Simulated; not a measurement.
Debugging vertical and adiabatic energies of changing the electron count of ClH2SeSn, SMILES [Cl][SnH][SeH] (the Python package of the program (0.2.0)).

`adiabatic_clh2sesn.py`:
```python
# -*- coding: utf-8 -*-
"""Vertical and adiabatic ionisation of ClH2SeSn."""

import itertools

import dft as az
from ase.data import atomic_numbers, covalent_radii
import numpy as np

GEOMETRY = """
Cl   -2.50670    0.95170    0.04680
Sn   -0.65650   -0.36440    0.32120
Se    1.41620    1.07940    0.16520
H    -0.53600   -1.56940   -0.93800
H     2.33290   -0.17100    0.36340
"""


def main():
    geometry = az.Crystal.molecule()
    for line in GEOMETRY.strip().splitlines():
        symbol, *xyz = line.split()
        geometry = geometry.atom(symbol, [float(v) for v in xyz])

    model = (
        geometry.calculation()
        .basis(gaussian="def2-SVP")
        .functional("pbe0")
        .spin("collinear", total=1)
    )
    symbols = [site.symbol for site in geometry.cartesian_sites]
    start = np.array([site.position_ang for site in geometry.cartesian_sites], dtype=float)
    summary = model.relax(force_tolerance=0.01, max_steps=30).run(threads=1).report
    end = np.array(summary["positions_ang"])

    minimum = az.Crystal.molecule()
    for symbol, place in zip(symbols, end):
        minimum = minimum.atom(symbol, place.tolist())
    ion = (
        minimum
        .basis(gaussian="def2-SVP")
        .functional("pbe0")
        .charge(1)
    )
    vertical = ion.run(threads=1).report
    settled = ion.relax(force_tolerance=0.01, max_steps=80).run(threads=1).report
    print(f"vertical ionisation energy   {vertical['free_energy_ev'] - summary['free_energy_ev']:.3f} eV")
    print(f"adiabatic, no zero point     {settled['free_energy_ev'] - summary['free_energy_ev']:.3f} eV")
    print(f"relaxation energy of the ion {vertical['free_energy_ev'] - settled['free_energy_ev']:.3f} eV")
    ionised = np.array(settled["positions_ang"])
    # pairs closer than 1.2 times the sum of covalent radii, before or after
    radius = [covalent_radii[atomic_numbers[s]] for s in symbols]
    span = lambda where, i, j: np.linalg.norm(where[i] - where[j])
    bonded = [(i, j) for i, j in itertools.combinations(range(len(symbols)), 2) if min(span(end, i, j), span(ionised, i, j)) < 1.2 * (radius[i] + radius[j])]
    print("pair        before    after (A)")
    for i, j in bonded:
        print(f"{symbols[i]}{i}-{symbols[j]}{j}".ljust(10), f"{span(end, i, j):8.4f} {span(ionised, i, j):8.4f}")


if __name__ == "__main__":
    main()
```

Output of `python adiabatic_clh2sesn.py`:
```text
Traceback (most recent call last):
  File "adiabatic_clh2sesn.py", line 61, in <module>
    main()
    ~~~~^^
  File "adiabatic_clh2sesn.py", line 41, in main
    .basis(gaussian="def2-SVP")
     ^^^^^
AttributeError: 'Crystal' object has no attribute 'basis'
```

What is wrong, and how is it mended?

The fault: settings are called on the crystal, without .calculation(). The correction:

```diff
--- before
+++ after
@@ -32,3 +32,3 @@
     start = np.array([site.position_ang for site in geometry.cartesian_sites], dtype=float)
-    summary = model.relax(force_tolerance=0.01, max_steps=30).run(threads=1).report
+    summary = model.relax(force_tolerance=0.01).run(threads=1).report
     end = np.array(summary["positions_ang"])
@@ -39,3 +39,3 @@
     ion = (
-        minimum
+        minimum.calculation()
         .basis(gaussian="def2-SVP")
```

After the fix:

```console
$ python adiabatic_clh2sesn.py
vertical ionisation energy   8.480 eV
adiabatic, no zero point     7.591 eV
relaxation energy of the ion 0.888 eV
pair        before    after (A)
Cl0-Sn1      2.3727   2.2789
Sn1-Se2      2.5657   2.4414
Sn1-H3       1.7506   1.6963
Se2-H4       1.4740   1.4789
```

What to keep in mind:
- The energies are electronic: no zero-point or thermal terms, and the basis set is short of its limit. The product may relax into another structure. Each relaxation finds its nearest minimum, which needn't be the lowest.
- def2 sets replace the cores of elements past krypton by effective core potentials.
- The run takes the species as open-shell (spin multiplicity 2), which needn't be its ground state.
- Only the spin states typed were run; another state of an ion can lie lower, by up to an eV or two.
- Run time: 110 s on 1 thread of Arm Neoverse V1, on a shared host, peak memory 0.36 GiB.
